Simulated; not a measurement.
# ZrSeS: the cost of one run

Program: an electronic-structure code. Level of theory: DFT PBE+D3(BJ), scalar-relativistic, plane waves, PAW. These are calculated values, not measurements.

2 further runs of the same task are left out: 2 set aside as unsound or not needed.

### Step 1. The system as given

The structure is trigonal, space group P3m1 (No. 156). Conventional cell: a = 3.657 Å, b = 3.657 Å, c = 23.803 Å, α = 90.00°, β = 90.00°, γ = 120.00°. Zr (site symmetry 3m) has 6 S at 2.57 Å in its first shell of neighbours. Around S (site symmetry 3m) lie 3 Zr at 2.57 Å. Zr (site symmetry 3m) is surrounded by 6 Se at 2.71 Å. Se (site symmetry 3m) is surrounded by 3 Zr at 2.71 Å.

Structure file:

```
Zr S Se
1.0
     3.65678    0.00000    0.00000
    -1.82839    3.16686    0.00000
     0.00000    0.00000   23.80320
Zr S Se
2 2 2
Direct
  0.00000 0.00000 0.25033
  0.66667 0.33334 0.51801
  0.33333 0.66665 0.31161
  0.66667 0.33333 0.18905
  0.33333 0.66665 0.58913
  0.33333 0.66665 0.44689
```

### Step 2. Setting up the map

Atoms count from 1 in the order of the input.

The upper layer of a bilayer is slid over the lower one; relaxed at each slide: nothing; the origin of the map has Se6 above S2; the distance between the facing planes is held at 3.22 Å.

First coordinate, slide of the upper layer along the first cell vector, from Se6 above S2: 6 values from 0.000 to 0.833, periodic. Second coordinate, slide of the upper layer along the second cell vector, from Se6 above S2: 6 values from 0.000 to 0.833, periodic.

Nothing else is relaxed. Points are written as (first, second).

The two vectors of the plane (Å): (3.657, 0.000, 0.000); (-1.828, 3.167, 0.000).

### Step 3. Point (0/6, 0/6) of the map's two axes

Contents of input.yaml:

```yaml
crystal:
  lattice:
    - [3.6567779155, 0.0, 0.0]
    - [-1.8283889578, 3.1668625708, 0.0]
    - [0.0, 0.0, 23.8031964664]
  atoms:
    - { symbol: Zr, position: [0.0, 0.0, 0.2503299735] }
    - { symbol: S, position: [0.3333333333, 0.6666666667, 0.3116097072] }
    - { symbol: S, position: [0.6666666667, 0.3333333333, 0.1890502398] }
    - { symbol: Zr, position: [0.6666666667, 1.3333333333, 0.5180082344] }
    - { symbol: Se, position: [0.3333333333, 0.6666666667, 0.5891308122] }
    - { symbol: Se, position: [0.3333333333, 0.6666666667, 0.4468856566] }
basis:
  ecutwfc: 420
kpoints:
  mp_grid: { grid: [9, 9, 1] }
hamiltonian:
  xc: pbe
  pseudopotentials: { kind: paw, paw: { folder: soft_1 } }
  dispersion: d3bj
scf:
  occupations: { method: gaussian, width: 0.05 }
output:
  forces: true
  eigenvalues: true
efield:
  axis: 3
  dipole_correction: true
  ramp_width: 0.04
```

Run with:

```console
> dft run input.yaml --threads 1 --pin off --max-ram 3072MiB --backend cpu --events-out ev --progress --plain --runs-dir out
```

What time and memory should one allow on 1 thread of Intel Xeon at 2.50GHz (Skylake/Cascade Lake), shared host?

About 29 s, with a peak of 0.49 GiB.
